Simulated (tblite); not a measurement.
# C4H10AlClO: the cost of one run

Programs: tblite 0.8.0 and PySCF 2.14.0, with density-fitted response routines of our own. Each step states its level of theory. These are calculated values for one molecule in the gas phase, unless marked as measured. Atoms count from 0, in the outputs and in this text.

### 1 The starting structure

17 atoms, charge 0, multiplicity 1; geometry from: force field or distance geometry start.

Bonds of the start (Å): C0–C1 1.53, C1–C2 1.49, C2–C3 1.49, C3–O4 1.40, O4–Al5 1.85, Al5–Cl6 2.21, C0–H7 1.09, C0–H8 1.12, C0–H9 1.12, C1–H10 1.12, C1–H11 1.10, C2–H12 1.12, C2–H13 1.13, C3–H14 1.14, C3–H15 1.10, Al5–H16 1.61.

### 2 Optimising the geometry with GFN2-xTB

The job: settings as JSON, then the geometry in Å.

```
{"job": {"kind": "relax", "xc": "GFN2-xTB", "basis": "xTB"}, "charge": 0, "multiplicity": 1}
C     -1.659000    -1.145500     0.712800
C     -1.206200    -0.741400    -0.689500
C     -0.658400     0.642700    -0.599900
C      0.491700     0.843500     0.323600
O      1.580300     0.038400    -0.030000
Al     2.868800     0.433400     1.235900
Cl     4.459600    -1.073500     1.557500
H     -0.855300    -1.476400     1.370500
H     -2.076400    -0.221100     1.187400
H     -2.489200    -1.888100     0.650100
H     -2.143100    -0.749000    -1.310100
H     -0.538100    -1.485300    -1.141100
H     -0.403100     0.990300    -1.631000
H     -1.477100     1.311800    -0.208400
H      0.163600     0.639800     1.392500
H      0.816500     1.889500     0.338600
H      3.118300     2.002900     1.480700
```

The run is started by

```sh
$ OMP_NUM_THREADS=1 python probes_run.py task.json out
```

This one command runs all jobs of the session in turn.

**Question.** How long does this first job take on 1 thread of Arm Neoverse N1, shared host?

About 1.3 s.
